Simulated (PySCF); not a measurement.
# CH3ClGeO2, a complex of two parts: interaction energy and NMR shifts, part 3 of 4

PySCF 2.14.0. Atoms count from 0, parts from 1. The steps go on from the part before.

## 12. Counterpoise and decomposition: 2.65 Å

What the job is given:

```
{"job": {"kind": "inter", "xc": "B3LYP", "basis": "def2-SVPD", "disp": "d4"}, "charge": 0, "multiplicity": 1, "parts": [{"atoms": "0-4", "charge": 0, "multiplicity": 1}, {"atoms": "5-7", "charge": 0, "multiplicity": 1}]}
Ge     0.070608    -0.029521     0.030329
Cl     1.807772    -0.423755     1.138592
H      0.393297    -0.243206    -1.416259
H     -0.330238     1.392556     0.282146
H     -0.991639    -0.976686     0.496290
O     -3.914694     1.212835    -2.586055
C     -3.014720     0.842144    -1.987841
O     -2.113131     0.468969    -1.389402
```

Method: B3LYP-D4/def2-SVPD interaction energy, counterpoise and uncorrected, gas phase.

Standard output:

```text
part 1, own basis, geometry of the cluster: E = -2538.6946849938 (as before)

part 2, own basis, geometry of the cluster: E = -188.4561934717 (as before)

part 1, own basis, relaxed alone: E = -2538.6937751159 (as before)

part 2, own basis, relaxed alone: E = -188.4562121214 (as before)

cluster
final grid: 74528 points
cycle   1  E = -2727.1477371125  dE = -6.241e-03  |g| = 2.674e-02  |ddm| = 2.690e+00
cycle   2  E = -2727.1474241294  dE =  3.130e-04  |g| = 5.046e-02  |ddm| = 1.898e-01
cycle   3  E = -2727.1478933782  dE = -4.692e-04  |g| = 1.079e-02  |ddm| = 4.924e-02
cycle   4  E = -2727.1479150956  dE = -2.172e-05  |g| = 1.982e-03  |ddm| = 1.066e-02
cycle   5  E = -2727.1479157737  dE = -6.781e-07  |g| = 7.849e-04  |ddm| = 3.767e-03
cycle   6  E = -2727.1479158752  dE = -1.016e-07  |g| = 2.050e-04  |ddm| = 8.790e-04
cycle   7  E = -2727.1479158815  dE = -6.307e-09  |g| = 8.111e-05  |ddm| = 2.692e-04
cycle   8  E = -2727.1479158828  dE = -1.259e-09  |g| = 9.233e-06  |ddm| = 9.927e-05
cycle   9  E = -2727.1479158828  dE = -3.456e-11  |g| = 2.803e-06  |ddm| = 1.671e-05
converged SCF energy = -2727.1479158828

part 1 in the basis of the cluster
final grid: 74528 points
cycle   1  E = -2538.6959429346  dE = -1.260e-03  |g| = 2.251e-03  |ddm| = 2.272e+00
cycle   2  E = -2538.6959440102  dE = -1.076e-06  |g| = 1.825e-03  |ddm| = 9.321e-02
cycle   3  E = -2538.6959447648  dE = -7.545e-07  |g| = 5.359e-04  |ddm| = 6.296e-03
cycle   4  E = -2538.6959447961  dE = -3.134e-08  |g| = 1.449e-04  |ddm| = 1.374e-03
cycle   5  E = -2538.6959448008  dE = -4.644e-09  |g| = 1.715e-05  |ddm| = 2.771e-04
cycle   6  E = -2538.6959448008  dE = -8.458e-11  |g| = 4.276e-06  |ddm| = 3.524e-05
converged SCF energy = -2538.6959448008

part 2 in the basis of the cluster
final grid: 74528 points
cycle   1  E = -188.4571323134  dE = -9.409e-04  |g| = 1.678e-03  |ddm| = 1.060e+00
cycle   2  E = -188.4571328783  dE = -5.649e-07  |g| = 1.142e-03  |ddm| = 2.786e-02
cycle   3  E = -188.4571330242  dE = -1.459e-07  |g| = 7.808e-04  |ddm| = 1.789e-03
cycle   4  E = -188.4571331276  dE = -1.035e-07  |g| = 1.535e-04  |ddm| = 7.285e-04
cycle   5  E = -188.4571331310  dE = -3.349e-09  |g| = 8.084e-05  |ddm| = 1.884e-04
cycle   6  E = -188.4571331322  dE = -1.217e-09  |g| = 7.090e-06  |ddm| = 6.145e-05
cycle   7  E = -188.4571331322  dE = -1.003e-11  |g| = 3.824e-07  |ddm| = 6.834e-06
converged SCF energy = -188.4571331322

Interaction energy (kcal/mol)
  counterpoise        1.645
  uncorrected         0.262
  dispersion part    -1.595
  deformation        -0.560
  binding             1.085

Decomposition of the uncorrected value (kcal/mol)
  electrostatic      -6.603
  Pauli              12.488
  orbital            -4.029
  dispersion         -1.595

Charge of each part in the cluster: -0.019 0.019
```

It took 35 s on 1 thread of Intel Xeon at 2.70GHz, shared host; peak memory 0.6 GiB.

Counterpoise interaction energy: 1.64 kcal/mol.

## 13. NMR shieldings: PBE0/pcSseg-1, 2.65 Å

What the job is given:

```
{"job": {"kind": "nmr", "xc": "PBE0", "basis": "pcSseg-1", "pop": false}, "charge": 0, "multiplicity": 1, "parts": [{"atoms": "0-4", "charge": 0, "multiplicity": 1}, {"atoms": "5-7", "charge": 0, "multiplicity": 1}]}
Ge     0.070608    -0.029521     0.030329
Cl     1.807772    -0.423755     1.138592
H      0.393297    -0.243206    -1.416259
H     -0.330238     1.392556     0.282146
H     -0.991639    -0.976686     0.496290
O     -3.914694     1.212835    -2.586055
C     -3.014720     0.842144    -1.987841
O     -2.113131     0.468969    -1.389402
```

Method: GIAO PBE0/pcSseg-1 NMR shielding, non-relativistic, gas phase.

Standard output:

```text
coarse grid: 36688 points
cycle   1  E = -2726.5760269808  dE =  1.239e-01  |g| = 1.194e+00  |ddm| = 2.676e+00
cycle   2  E = -2726.3649253837  dE =  2.111e-01  |g| = 1.619e+00  |ddm| = 1.305e+00
cycle   3  E = -2726.7397107686  dE = -3.748e-01  |g| = 1.966e-01  |ddm| = 8.084e-01
cycle   4  E = -2726.7444119951  dE = -4.701e-03  |g| = 9.587e-02  |ddm| = 1.231e-01
cycle   5  E = -2726.7455449989  dE = -1.133e-03  |g| = 4.059e-02  |ddm| = 5.708e-02
cycle   6  E = -2726.7458279381  dE = -2.829e-04  |g| = 3.405e-03  |ddm| = 2.009e-02
cycle   7  E = -2726.7458300844  dE = -2.146e-06  |g| = 8.308e-04  |ddm| = 3.456e-03
final grid: 74528 points
cycle   8  E = -2726.7458063804  dE = -2.539e-08  |g| = 8.907e-04  |ddm| = 1.629e-03
cycle   9  E = -2726.7458063031  dE =  7.729e-08  |g| = 1.177e-03  |ddm| = 1.618e-03
cycle  10  E = -2726.7458065560  dE = -2.529e-07  |g| = 1.488e-04  |ddm| = 8.161e-04
cycle  11  E = -2726.7458065602  dE = -4.165e-09  |g| = 4.015e-05  |ddm| = 1.050e-04
cycle  12  E = -2726.7458065604  dE = -2.287e-10  |g| = 8.497e-06  |ddm| = 2.082e-05
converged SCF energy = -2726.7458065604

GIAO shielding tensors (ppm)
atom      isotropic    diamagn.    paramagn.     s11        s22        s33       span
  0 Ge    1448.509    2755.175   -1306.666   1357.344   1358.196   1629.988    272.645
  1 Cl    1055.289    1148.370     -93.081   1034.329   1065.175   1066.362     32.033
  2 H       26.907      28.146      -1.238     18.570     24.680     37.472     18.902
  3 H       26.889      28.373      -1.484     18.614     24.639     37.413     18.799
  4 H       26.922      28.027      -1.105     18.615     24.628     37.522     18.907
  5 O      216.798     397.691    -180.893    117.851    118.230    414.312    296.462
  6 C       58.491     260.875    -202.384    -56.196    -56.164    287.832    344.027
  7 O      225.705     398.770    -173.064    127.964    128.226    420.925    292.960
```

Run time: 19 s. Hardware: 1 thread of Intel Xeon at 2.70GHz, shared host; peak memory 0.8 GiB.

In short: δ C6 128.4, Ge0 -118, Cl1 -106, O5 119.3, H3 4.83, H2 4.81 ppm.

## 14. Counterpoise and decomposition: 4.42 Å

What the job is given:

```
{"job": {"kind": "inter", "xc": "B3LYP", "basis": "def2-SVPD", "disp": "d4"}, "charge": 0, "multiplicity": 1, "parts": [{"atoms": "0-4", "charge": 0, "multiplicity": 1}, {"atoms": "5-7", "charge": 0, "multiplicity": 1}]}
Ge     0.070608    -0.029521     0.030329
Cl     1.807772    -0.423755     1.138592
H      0.393297    -0.243206    -1.416259
H     -0.330238     1.392556     0.282146
H     -0.991639    -0.976686     0.496290
O     -5.370520     1.545162    -3.532543
C     -4.470546     1.174471    -2.934329
O     -3.568957     0.801296    -2.335890
```

Method: B3LYP-D4/def2-SVPD interaction energy, counterpoise and uncorrected, gas phase.

Standard output:

```text
part 1, own basis, geometry of the cluster: E = -2538.6946849938 (as before)

part 2, own basis, geometry of the cluster: E = -188.4561934717 (as before)

part 1, own basis, relaxed alone: E = -2538.6937751159 (as before)

part 2, own basis, relaxed alone: E = -188.4562121214 (as before)

cluster
final grid: 74528 points
cycle   1  E = -2727.1517325564  dE = -4.799e-04  |g| = 1.126e-02  |ddm| = 1.049e+00
cycle   2  E = -2727.1516088070  dE =  1.237e-04  |g| = 2.803e-02  |ddm| = 4.728e-02
cycle   3  E = -2727.1517587625  dE = -1.500e-04  |g| = 1.451e-03  |ddm| = 2.020e-02
cycle   4  E = -2727.1517592668  dE = -5.043e-07  |g| = 5.574e-04  |ddm| = 2.116e-03
cycle   5  E = -2727.1517593220  dE = -5.521e-08  |g| = 1.522e-04  |ddm| = 5.579e-04
cycle   6  E = -2727.1517593266  dE = -4.564e-09  |g| = 3.450e-05  |ddm| = 1.909e-04
cycle   7  E = -2727.1517593268  dE = -2.292e-10  |g| = 1.172e-05  |ddm| = 6.754e-05
converged SCF energy = -2727.1517593268

part 1 in the basis of the cluster
final grid: 74528 points
cycle   1  E = -2538.6949910224  dE = -3.069e-04  |g| = 9.032e-04  |ddm| = 9.012e-01
cycle   2  E = -2538.6949913151  dE = -2.926e-07  |g| = 5.182e-04  |ddm| = 3.152e-02
cycle   3  E = -2538.6949913702  dE = -5.510e-08  |g| = 2.444e-04  |ddm| = 1.341e-03
cycle   4  E = -2538.6949913793  dE = -9.187e-09  |g| = 5.201e-05  |ddm| = 4.055e-04
cycle   5  E = -2538.6949913798  dE = -4.866e-10  |g| = 4.354e-06  |ddm| = 6.812e-05
converged SCF energy = -2538.6949913798

part 2 in the basis of the cluster
final grid: 74528 points
cycle   1  E = -188.4563723232  dE = -1.780e-04  |g| = 3.788e-04  |ddm| = 4.399e-01
cycle   2  E = -188.4563723737  dE = -5.052e-08  |g| = 1.072e-04  |ddm| = 9.954e-03
cycle   3  E = -188.4563723700  dE =  3.702e-09  |g| = 1.797e-04  |ddm| = 4.263e-04
cycle   4  E = -188.4563723760  dE = -5.936e-09  |g| = 3.756e-05  |ddm| = 1.376e-04
cycle   5  E = -188.4563723762  dE = -2.615e-10  |g| = 1.073e-05  |ddm| = 3.566e-05
converged SCF energy = -188.4563723762

Interaction energy (kcal/mol)
  counterpoise       -0.461
  uncorrected        -0.765
  dispersion part    -0.212
  deformation        -0.560
  binding            -1.020

Decomposition of the uncorrected value (kcal/mol)
  electrostatic      -0.315
  Pauli               0.080
  orbital            -0.318
  dispersion         -0.212

Charge of each part in the cluster: -0.000 0.000
```

Run time: 22 s. Hardware: 1 thread of Intel Xeon at 2.70GHz, shared host; peak memory 0.6 GiB.

In short: -0.46 kcal/mol with counterpoise, basis-set superposition error 0.30.

## 15. Shielding tensors: PBE0/pcSseg-1, 4.42 Å

What the job is given:

```
{"job": {"kind": "nmr", "xc": "PBE0", "basis": "pcSseg-1", "pop": false}, "charge": 0, "multiplicity": 1, "parts": [{"atoms": "0-4", "charge": 0, "multiplicity": 1}, {"atoms": "5-7", "charge": 0, "multiplicity": 1}]}
Ge     0.070608    -0.029521     0.030329
Cl     1.807772    -0.423755     1.138592
H      0.393297    -0.243206    -1.416259
H     -0.330238     1.392556     0.282146
H     -0.991639    -0.976686     0.496290
O     -5.370520     1.545162    -3.532543
C     -4.470546     1.174471    -2.934329
O     -3.568957     0.801296    -2.335890
```

With the program's defaults for keys left out, this is: GIAO PBE0/pcSseg-1 NMR shielding, non-relativistic, gas phase.

Standard output:

```text
coarse grid: 36688 points
cycle   1  E = -2726.5735271807  dE =  7.540e-02  |g| = 1.206e+00  |ddm| = 2.674e+00
cycle   2  E = -2726.3562147393  dE =  2.173e-01  |g| = 1.639e+00  |ddm| = 1.287e+00
cycle   3  E = -2726.7438769404  dE = -3.877e-01  |g| = 1.721e-01  |ddm| = 8.003e-01
cycle   4  E = -2726.7478245104  dE = -3.948e-03  |g| = 7.041e-02  |ddm| = 9.796e-02
cycle   5  E = -2726.7483702241  dE = -5.457e-04  |g| = 1.681e-02  |ddm| = 3.847e-02
cycle   6  E = -2726.7484164218  dE = -4.620e-05  |g| = 5.869e-03  |ddm| = 1.019e-02
cycle   7  E = -2726.7484225211  dE = -6.099e-06  |g| = 9.086e-04  |ddm| = 3.644e-03
final grid: 74528 points
cycle   8  E = -2726.7483924424  dE =  4.541e-08  |g| = 1.106e-03  |ddm| = 1.564e-03
cycle   9  E = -2726.7483920102  dE =  4.322e-07  |g| = 1.920e-03  |ddm| = 1.879e-03
cycle  10  E = -2726.7483926699  dE = -6.596e-07  |g| = 3.698e-04  |ddm| = 1.091e-03
cycle  11  E = -2726.7483926964  dE = -2.657e-08  |g| = 6.865e-05  |ddm| = 2.429e-04
cycle  12  E = -2726.7483926971  dE = -6.985e-10  |g| = 9.724e-06  |ddm| = 3.163e-05
converged SCF energy = -2726.7483926971

GIAO shielding tensors (ppm)
atom      isotropic    diamagn.    paramagn.     s11        s22        s33       span
  0 Ge    1433.265    2755.772   -1322.507   1334.304   1336.671   1628.822    294.518
  1 Cl    1089.342    1148.329     -58.987   1035.489   1115.802   1116.736     81.247
  2 H       26.834      28.187      -1.353     19.365     22.916     38.220     18.855
  3 H       26.825      28.295      -1.470     19.395     22.888     38.192     18.798
  4 H       26.830      28.127      -1.297     19.361     22.915     38.214     18.852
  5 O      220.919     398.046    -177.127    123.713    123.737    415.308    291.595
  6 C       56.784     260.856    -204.072    -58.615    -58.600    287.569    346.184
  7 O      225.095     398.310    -173.215    129.418    129.438    416.429    287.011
```

It took 13 s on 1 thread of Intel Xeon at 2.70GHz, shared host; peak memory 0.8 GiB.

In short: δ C6 130.1, Ge0 -102, Cl1 -140, O5 115.2, H3 4.89, H4 4.89 ppm.

## 16. Counterpoise and decomposition: 2.50 Å

What the job is given:

```
{"job": {"kind": "inter", "xc": "B3LYP", "basis": "def2-SVPD", "disp": "d4"}, "charge": 0, "multiplicity": 1, "parts": [{"atoms": "0-4", "charge": 0, "multiplicity": 1}, {"atoms": "5-7", "charge": 0, "multiplicity": 1}]}
Ge     0.070608    -0.029521     0.030329
Cl     1.807772    -0.423755     1.138592
H      0.393297    -0.243206    -1.416259
H     -0.330238     1.392556     0.282146
H     -0.991639    -0.976686     0.496290
O     -3.793375     1.185141    -2.507181
C     -2.893401     0.814450    -1.908967
O     -1.991812     0.441275    -1.310528
```

Level: B3LYP-D4/def2-SVPD interaction energy, counterpoise and uncorrected, gas phase.

Standard output:

```text
part 1, own basis, geometry of the cluster: E = -2538.6946849938 (as before)

part 2, own basis, geometry of the cluster: E = -188.4561934717 (as before)

part 1, own basis, relaxed alone: E = -2538.6937751159 (as before)

part 2, own basis, relaxed alone: E = -188.4562121214 (as before)

cluster
final grid: 74528 points
cycle   1  E = -2727.1430515871  dE = -9.112e-03  |g| = 3.091e-02  |ddm| = 2.653e+00
cycle   2  E = -2727.1428660405  dE =  1.855e-04  |g| = 4.716e-02  |ddm| = 2.104e-01
cycle   3  E = -2727.1432455490  dE = -3.795e-04  |g| = 1.683e-02  |ddm| = 5.478e-02
cycle   4  E = -2727.1432979129  dE = -5.236e-05  |g| = 2.321e-03  |ddm| = 1.437e-02
cycle   5  E = -2727.1432988678  dE = -9.549e-07  |g| = 9.032e-04  |ddm| = 4.316e-03
cycle   6  E = -2727.1432990135  dE = -1.457e-07  |g| = 1.679e-04  |ddm| = 1.209e-03
cycle   7  E = -2727.1432990180  dE = -4.489e-09  |g| = 5.914e-05  |ddm| = 3.318e-04
cycle   8  E = -2727.1432990187  dE = -6.730e-10  |g| = 1.285e-05  |ddm| = 5.809e-05
converged SCF energy = -2727.1432990187

part 1 in the basis of the cluster
final grid: 74528 points
cycle   1  E = -2538.6960957197  dE = -1.415e-03  |g| = 2.469e-03  |ddm| = 2.091e+00
cycle   2  E = -2538.6960969629  dE = -1.243e-06  |g| = 2.007e-03  |ddm| = 8.408e-02
cycle   3  E = -2538.6960978747  dE = -9.118e-07  |g| = 5.887e-04  |ddm| = 6.449e-03
cycle   4  E = -2538.6960979123  dE = -3.757e-08  |g| = 1.579e-04  |ddm| = 1.258e-03
cycle   5  E = -2538.6960979178  dE = -5.493e-09  |g| = 1.967e-05  |ddm| = 2.906e-04
cycle   6  E = -2538.6960979179  dE = -1.187e-10  |g| = 4.718e-06  |ddm| = 3.850e-05
converged SCF energy = -2538.6960979179

part 2 in the basis of the cluster
final grid: 74528 points
cycle   1  E = -188.4572290567  dE = -1.037e-03  |g| = 1.831e-03  |ddm| = 1.176e+00
cycle   2  E = -188.4572296755  dE = -6.188e-07  |g| = 1.326e-03  |ddm| = 3.165e-02
cycle   3  E = -188.4572298931  dE = -2.176e-07  |g| = 8.340e-04  |ddm| = 2.032e-03
cycle   4  E = -188.4572300116  dE = -1.185e-07  |g| = 1.408e-04  |ddm| = 7.538e-04
cycle   5  E = -188.4572300153  dE = -3.748e-09  |g| = 1.959e-05  |ddm| = 1.554e-04
cycle   6  E = -188.4572300154  dE = -2.188e-11  |g| = 1.594e-05  |ddm| = 2.509e-05
converged SCF energy = -188.4572300154

Interaction energy (kcal/mol)
  counterpoise        4.558
  uncorrected         3.017
  dispersion part    -1.735
  deformation        -0.560
  binding             3.998

Decomposition of the uncorrected value (kcal/mol)
  electrostatic     -10.001
  Pauli              20.627
  orbital            -5.873
  dispersion         -1.735

Charge of each part in the cluster: -0.026 0.026
```

Run time: 33 s. Hardware: 1 thread of Intel Xeon at 2.70GHz, shared host; peak memory 0.6 GiB.

Counterpoise interaction energy: 4.56 kcal/mol.

## 17. NMR shieldings: PBE0/pcSseg-1, 2.50 Å

What the job is given:

```
{"job": {"kind": "nmr", "xc": "PBE0", "basis": "pcSseg-1", "pop": false}, "charge": 0, "multiplicity": 1, "parts": [{"atoms": "0-4", "charge": 0, "multiplicity": 1}, {"atoms": "5-7", "charge": 0, "multiplicity": 1}]}
Ge     0.070608    -0.029521     0.030329
Cl     1.807772    -0.423755     1.138592
H      0.393297    -0.243206    -1.416259
H     -0.330238     1.392556     0.282146
H     -0.991639    -0.976686     0.496290
O     -3.793375     1.185141    -2.507181
C     -2.893401     0.814450    -1.908967
O     -1.991812     0.441275    -1.310528
```

Method: GIAO PBE0/pcSseg-1 NMR shielding, non-relativistic, gas phase.

Standard output:

```text
coarse grid: 36688 points
cycle   1  E = -2726.5729831405  dE =  1.493e-01  |g| = 1.190e+00  |ddm| = 2.678e+00
cycle   2  E = -2726.3625316818  dE =  2.105e-01  |g| = 1.615e+00  |ddm| = 1.303e+00
cycle   3  E = -2726.7350762758  dE = -3.725e-01  |g| = 2.049e-01  |ddm| = 8.081e-01
cycle   4  E = -2726.7401343930  dE = -5.058e-03  |g| = 1.018e-01  |ddm| = 1.301e-01
cycle   5  E = -2726.7414778277  dE = -1.343e-03  |g| = 4.215e-02  |ddm| = 6.032e-02
cycle   6  E = -2726.7417788153  dE = -3.010e-04  |g| = 3.326e-03  |ddm| = 2.105e-02
cycle   7  E = -2726.7417808743  dE = -2.059e-06  |g| = 8.364e-04  |ddm| = 3.509e-03
final grid: 74528 points
cycle   8  E = -2726.7417475002  dE = -3.051e-08  |g| = 9.049e-04  |ddm| = 1.691e-03
cycle   9  E = -2726.7417474233  dE =  7.691e-08  |g| = 1.198e-03  |ddm| = 1.636e-03
cycle  10  E = -2726.7417476800  dE = -2.568e-07  |g| = 1.449e-04  |ddm| = 8.186e-04
cycle  11  E = -2726.7417476842  dE = -4.164e-09  |g| = 3.522e-05  |ddm| = 1.065e-04
cycle  12  E = -2726.7417476844  dE = -1.737e-10  |g| = 4.766e-06  |ddm| = 1.782e-05
converged SCF energy = -2726.7417476844

GIAO shielding tensors (ppm)
atom      isotropic    diamagn.    paramagn.     s11        s22        s33       span
  0 Ge    1459.042    2754.873   -1295.831   1373.656   1374.414   1629.056    255.400
  1 Cl    1042.119    1148.334    -106.215   1033.649   1045.768   1046.940     13.291
  2 H       26.883      28.097      -1.214     18.359     24.977     37.312     18.953
  3 H       26.860      28.338      -1.479     18.403     24.933     37.243     18.841
  4 H       26.905      27.969      -1.064     18.423     24.911     37.380     18.957
  5 O      215.499     397.669    -182.170    116.346    116.921    413.230    296.884
  6 C       59.174     261.016    -201.842    -54.951    -54.910    287.383    342.334
  7 O      223.979     399.018    -175.039    124.927    125.298    421.712    296.784
```

Wall time 15 s (1 thread of Intel Xeon at 2.70GHz, shared host); peak memory 0.8 GiB.

In short: δ C6 127.8, Ge0 -128, Cl1 -92, O5 120.6, H3 4.86, H2 4.83 ppm.

## 18. Interaction energy: 2.36 Å

What the job is given:

```
{"job": {"kind": "inter", "xc": "B3LYP", "basis": "def2-SVPD", "disp": "d4"}, "charge": 0, "multiplicity": 1, "parts": [{"atoms": "0-4", "charge": 0, "multiplicity": 1}, {"atoms": "5-7", "charge": 0, "multiplicity": 1}]}
Ge     0.070608    -0.029521     0.030329
Cl     1.807772    -0.423755     1.138592
H      0.393297    -0.243206    -1.416259
H     -0.330238     1.392556     0.282146
H     -0.991639    -0.976686     0.496290
O     -3.672057     1.157447    -2.428307
C     -2.772082     0.786756    -1.830093
O     -1.870493     0.413581    -1.231654
```

With the program's defaults for keys left out, this is: B3LYP-D4/def2-SVPD interaction energy, counterpoise and uncorrected, gas phase.

Standard output:

```text
part 1, own basis, geometry of the cluster: E = -2538.6946849938 (as before)

part 2, own basis, geometry of the cluster: E = -188.4561934788 (as before)

part 1, own basis, relaxed alone: E = -2538.6937751159 (as before)

part 2, own basis, relaxed alone: E = -188.4562121214 (as before)

cluster
final grid: 74528 points
cycle   1  E = -2727.1351550511  dE = -1.371e-02  |g| = 3.841e-02  |ddm| = 2.653e+00
cycle   2  E = -2727.1351572460  dE = -2.195e-06  |g| = 4.419e-02  |ddm| = 2.368e-01
cycle   3  E = -2727.1354462932  dE = -2.890e-04  |g| = 2.282e-02  |ddm| = 6.243e-02
cycle   4  E = -2727.1355418156  dE = -9.552e-05  |g| = 3.009e-03  |ddm| = 1.916e-02
cycle   5  E = -2727.1355434694  dE = -1.654e-06  |g| = 1.118e-03  |ddm| = 4.722e-03
cycle   6  E = -2727.1355437060  dE = -2.367e-07  |g| = 2.510e-04  |ddm| = 1.568e-03
cycle   7  E = -2727.1355437164  dE = -1.038e-08  |g| = 9.920e-05  |ddm| = 3.925e-04
cycle   8  E = -2727.1355437182  dE = -1.779e-09  |g| = 1.528e-05  |ddm| = 1.073e-04
cycle   9  E = -2727.1355437182  dE = -4.320e-11  |g| = 4.392e-06  |ddm| = 2.463e-05
converged SCF energy = -2727.1355437182

part 1 in the basis of the cluster
final grid: 74528 points
cycle   1  E = -2538.6962783976  dE = -1.601e-03  |g| = 2.724e-03  |ddm| = 1.918e+00
cycle   2  E = -2538.6962798170  dE = -1.419e-06  |g| = 2.266e-03  |ddm| = 7.536e-02
cycle   3  E = -2538.6962809559  dE = -1.139e-06  |g| = 6.371e-04  |ddm| = 6.629e-03
cycle   4  E = -2538.6962809982  dE = -4.224e-08  |g| = 1.709e-04  |ddm| = 1.198e-03
cycle   5  E = -2538.6962810047  dE = -6.557e-09  |g| = 2.283e-05  |ddm| = 3.059e-04
cycle   6  E = -2538.6962810049  dE = -1.783e-10  |g| = 5.219e-06  |ddm| = 4.331e-05
converged SCF energy = -2538.6962810049

part 2 in the basis of the cluster
final grid: 74528 points
cycle   1  E = -188.4573277353  dE = -1.135e-03  |g| = 1.984e-03  |ddm| = 1.254e+00
cycle   2  E = -188.4573283909  dE = -6.556e-07  |g| = 1.522e-03  |ddm| = 3.405e-02
cycle   3  E = -188.4573286976  dE = -3.067e-07  |g| = 8.902e-04  |ddm| = 2.274e-03
cycle   4  E = -188.4573288316  dE = -1.340e-07  |g| = 1.576e-04  |ddm| = 7.865e-04
cycle   5  E = -188.4573288358  dE = -4.187e-09  |g| = 5.559e-05  |ddm| = 1.629e-04
cycle   6  E = -188.4573288364  dE = -5.676e-10  |g| = 1.199e-05  |ddm| = 5.057e-05
converged SCF energy = -188.4573288364

Interaction energy (kcal/mol)
  counterpoise        9.464
  uncorrected         7.745
  dispersion part    -1.872
  deformation        -0.560
  binding             8.905

Decomposition of the uncorrected value (kcal/mol)
  electrostatic     -15.411
  Pauli              33.876
  orbital            -8.847
  dispersion         -1.872

Charge of each part in the cluster: -0.037 0.037
```

Run time: 31 s. Hardware: 1 thread of Intel Xeon at 2.70GHz, shared host; peak memory 0.6 GiB.

Counterpoise interaction energy: 9.46 kcal/mol.

[end of part 3 of 4]
